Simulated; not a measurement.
# MgAu: the cost of one run

Method: DFT PBE, scalar-relativistic.

1 further run of the same task is left out (it didn't finish). Runs told in other sessions of the task aren't counted.

**1. The structure to begin with**

It takes space group Pm-3m (No. 221, cubic). Conventional cell: a = 3.259 Å, b = 3.259 Å, c = 3.259 Å, α = 90.00°, β = 90.00°, γ = 90.00°. Mg (site symmetry m-3m) has 8 Au at 2.82 Å in its first shell of neighbours. Au (site symmetry m-3m) has 8 Mg at 2.82 Å in its first shell of neighbours.

Coordinates:

```xyz
2
Lattice="3.2590 0.0000 0.0000 0.0000 3.2590 0.0000 0.0000 0.0000 3.2590" Properties=species:S:1:pos:R:3 pbc="T T T"
Mg    1.6295    1.6295    1.6295
Au    0.0000    0.0000    0.0000
```

Atoms are numbered in the order of the input: Mg1, Au2.

**2. After the deformation**

Space group Pm-3m before, R-3m after.

**3. All-electron LAPW**

Input file input.yaml:

```yaml
crystal:
  lattice:
    - [3.259, -0.048885, -0.048885]
    - [-0.048885, 3.259, -0.048885]
    - [-0.048885, -0.048885, 3.259]
  atoms:
    - { symbol: Mg, position: [0.5, 0.5, 0.5] }
    - { symbol: Au, position: [0.0, 0.0, 0.0] }
kpoints:
  mp_grid: { grid: [13, 13, 13] }
scf:
  occupations: { method: fermi_dirac, width: 0.05 }
hamiltonian:
  xc: pbe
  pseudopotentials: { kind: all_electron, lapw: { basis_error: 0.00025 } }
output:
  forces: true
  stress: true
  eigenvalues: true
```

The run is started by

```bash
> dft run input.yaml --threads 1 --pin off --max-ram 2048MiB --backend cpu --events-out ev --progress --plain --runs-dir out
```

What time and memory should one allow on 1 thread of Intel Xeon 6975P-C (Granite Rapids), shared host?

About 36 s, with a peak of 0.92 GiB.
